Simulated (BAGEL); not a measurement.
# HF/3-21G (density fitting with qzvpp-jkfit) run of CH3BrSi (SMILES C[Si]Br)

Aim: the vertical singlet–triplet gap of CH3BrSi at HF/3-21G (density fitting with qzvpp-jkfit), from 2 runs. 

The results are computed with BAGEL 1.2.2.

3 further runs of the same task are left out: 2 that didn't finish, 1 set aside as unsound or not needed. Runs told in other sessions of the task aren't counted.

### Step 1. The structure to begin with

The species is CH3BrSi (6 atoms), meant as a singlet with charge 0. As SMILES, `C[Si]Br`. Geometry: relaxed at PBE0-D4/def2-TZVP.

Bond lengths: C1–Si2 1.888 Å, Si2–Br3 2.264 Å, C1–H4 1.096 Å, C1–H5 1.093 Å, C1–H6 1.095 Å. Angles: C1–Si2–Br3 98.3°, Si2–C1–H4 110.1°, Si2–C1–H5 111.1°, Si2–C1–H6 110.6°, H4–C1–H5 108.9°, H4–C1–H6 106.8°, H5–C1–H6 109.1°.

### Step 2. The energy at HF/3-21G (density fitting with qzvpp-jkfit)

Contents of input.json:

```json
{ "bagel" : [

{
  "title" : "molecule",
  "basis" : "3-21g",
  "df_basis" : "qzvpp-jkfit",
  "angstrom" : "true",
  "geometry" : [
    { "atom" : "C", "xyz" : [      -0.433600,       0.379100,      -0.206800 ] },
    { "atom" : "Si", "xyz" : [       0.012600,      -0.760500,       1.231000 ] },
    { "atom" : "Br", "xyz" : [       1.998300,      -1.515000,       0.446600 ] },
    { "atom" : "H", "xyz" : [       0.332000,       1.154200,      -0.325800 ] },
    { "atom" : "H", "xyz" : [      -1.402000,       0.859000,      -0.043400 ] },
    { "atom" : "H", "xyz" : [      -0.465200,      -0.180900,      -1.147800 ] }
  ]
},

{ "title" : "hf" },

{ "title" : "print", "file" : "orbitals.molden", "orbitals" : "true" }

]}
```

Run with:

```
$ BAGEL_NUM_THREADS=1 BAGEL input.json > input.out
```

What it wrote:

```text
* using 1 threads per process

  ===============================================================
  ===============================================================

  *** Geometry ***

  { "atom" : "C", "xyz" : [     -0.819385,      0.716395,     -0.390795 ] },
  { "atom" : "Si", "xyz" : [      0.023811,     -1.437137,      2.326253 ] },
  { "atom" : "Br", "xyz" : [      3.776240,     -2.862935,      0.843952 ] },
  { "atom" : "H", "xyz" : [      0.627389,      2.181122,     -0.615673 ] },
  { "atom" : "H", "xyz" : [     -2.649396,      1.623275,     -0.082014 ] },
  { "atom" : "H", "xyz" : [     -0.879101,     -0.341851,     -2.169028 ] },

  Number of auxiliary basis functions:      523

  Since a DF basis is specified, we compute 2- and 3-index integrals:
    o Being stored without compression. Storage requirement is 0.010 GB

  Number of basis functions:       50
  Number of electrons      :       58

    * METHOD: MOLECULE                             0.18

  *** RHF ***

  === Nuclear Repulsion ===
   207.7225896496

      * DIIS with orbital gradients will be used.

  === RHF iteration (3-21g) ===
      0      -2886.79282631          0.01423667           0.05
      1      -2886.84700479          0.00520856           0.04
      2      -2886.85444586          0.00097446           0.04
      3      -2886.85498499          0.00021018           0.04
      4      -2886.85501641          0.00007582           0.04
      5      -2886.85502295          0.00001415           0.04
      6      -2886.85502314          0.00000442           0.04
      7      -2886.85502316          0.00000091           0.04
      8      -2886.85502316          0.00000024           0.04
      9      -2886.85502316          0.00000006           0.04
     10      -2886.85502316          0.00000002           0.04
     11      -2886.85502316          0.00000001           0.04
    * SCF iteration converged.

    * Permanent dipole moment:
           (    0.859312,    -0.635316,     0.174076) a.u.

    * METHOD: HF                                   0.66

    * METHOD: PRINT                                0.00

  ===============================================================
```

Run time: 0.97 s. Hardware: 1 thread of Arm Neoverse V2, shared host.

### Step 3. The triplet, same level

Contents of job.json:

```json
{ "bagel": [

{
  "title": "molecule",
  "basis": "3-21g",
  "df_basis": "qzvpp-jkfit",
  "angstrom": "true",
  "geometry": [
    { "atom": "C", "xyz": [      -0.433600,       0.379100,      -0.206800 ] },
    { "atom": "Si", "xyz": [       0.012600,      -0.760500,       1.231000 ] },
    { "atom": "Br", "xyz": [       1.998300,      -1.515000,       0.446600 ] },
    { "atom": "H", "xyz": [       0.332000,       1.154200,      -0.325800 ] },
    { "atom": "H", "xyz": [      -1.402000,       0.859000,      -0.043400 ] },
    { "atom": "H", "xyz": [      -0.465200,      -0.180900,      -1.147800 ] }
  ]
},

{ "title": "uhf", "nopen": 2 },

{ "title": "print", "file": "orbitals.molden", "orbitals": "true" }

]}
```

Run with:

```
$ BAGEL_NUM_THREADS=1 BAGEL job.json > job.out
```

What it wrote:

```text
* using 1 threads per process

  ===============================================================
  ===============================================================

  *** Geometry ***

  { "atom" : "C", "xyz" : [     -0.819385,      0.716395,     -0.390795 ] },
  { "atom" : "Si", "xyz" : [      0.023811,     -1.437137,      2.326253 ] },
  { "atom" : "Br", "xyz" : [      3.776240,     -2.862935,      0.843952 ] },
  { "atom" : "H", "xyz" : [      0.627389,      2.181122,     -0.615673 ] },
  { "atom" : "H", "xyz" : [     -2.649396,      1.623275,     -0.082014 ] },
  { "atom" : "H", "xyz" : [     -0.879101,     -0.341851,     -2.169028 ] },

  Number of auxiliary basis functions:      523

  Since a DF basis is specified, we compute 2- and 3-index integrals:
    o Being stored without compression. Storage requirement is 0.010 GB

  Number of basis functions:       50
  Number of electrons      :       58

    * METHOD: MOLECULE                             0.18

  *** Open-shell HF ***

  === Nuclear Repulsion ===
   207.7225896496

      * DIIS with orbital gradients will be used.

  === UHF iteration (3-21g) ===
      0      -2886.75377902          0.02311721           0.09
      1      -2886.80682687          0.00745469           0.09
      2      -2886.81386185          0.00347104           0.09
      3      -2886.81528456          0.00122167           0.09
      4      -2886.81608551          0.00052501           0.09
      5      -2886.81631499          0.00020944           0.09
      6      -2886.81637874          0.00006004           0.09
      7      -2886.81638970          0.00002573           0.09
      8      -2886.81639299          0.00000835           0.09
      9      -2886.81639337          0.00000378           0.09
     10      -2886.81639345          0.00000195           0.09
     11      -2886.81639346          0.00000112           0.09
     12      -2886.81639346          0.00000038           0.09
     13      -2886.81639346          0.00000012           0.09
     14      -2886.81639346          0.00000006           0.09
     15      -2886.81639346          0.00000003           0.09
     16      -2886.81639346          0.00000002           0.09
     17      -2886.81639346          0.00000001           0.09
    * SCF iteration converged.

    * S^2 (UHF) is 2.0046

    * Permanent dipole moment:
           (    1.077804,    -0.493336,    -0.291579) a.u.

    * METHOD: UHF                                  1.79

    * METHOD: PRINT                                0.00

  ===============================================================
```

Wall time 2.1 s (1 thread of Arm Neoverse V2, shared host).

### Step 4. Outcome

Level: HF/3-21G (density fitting with qzvpp-jkfit).

| quantity | value |
| --- | --- |
| singlet: total energy | -2886.85502 Eh |
| singlet: dipole moment | 2.75 D |
| singlet: HOMO energy | -9.02 eV |
| singlet: LUMO energy | 0.35 eV |
| singlet: HOMO–LUMO gap | 9.36 eV |
| triplet: total energy | -2886.81639 Eh |
| triplet: dipole moment | 3.10 D |
| triplet: ⟨S²⟩ | 2.005 |
| vertical energy of the triplet above the singlet | 1.051 eV |

What this shows: At this shape the triplet lies 1.05 eV (101 kJ/mol) above the singlet.
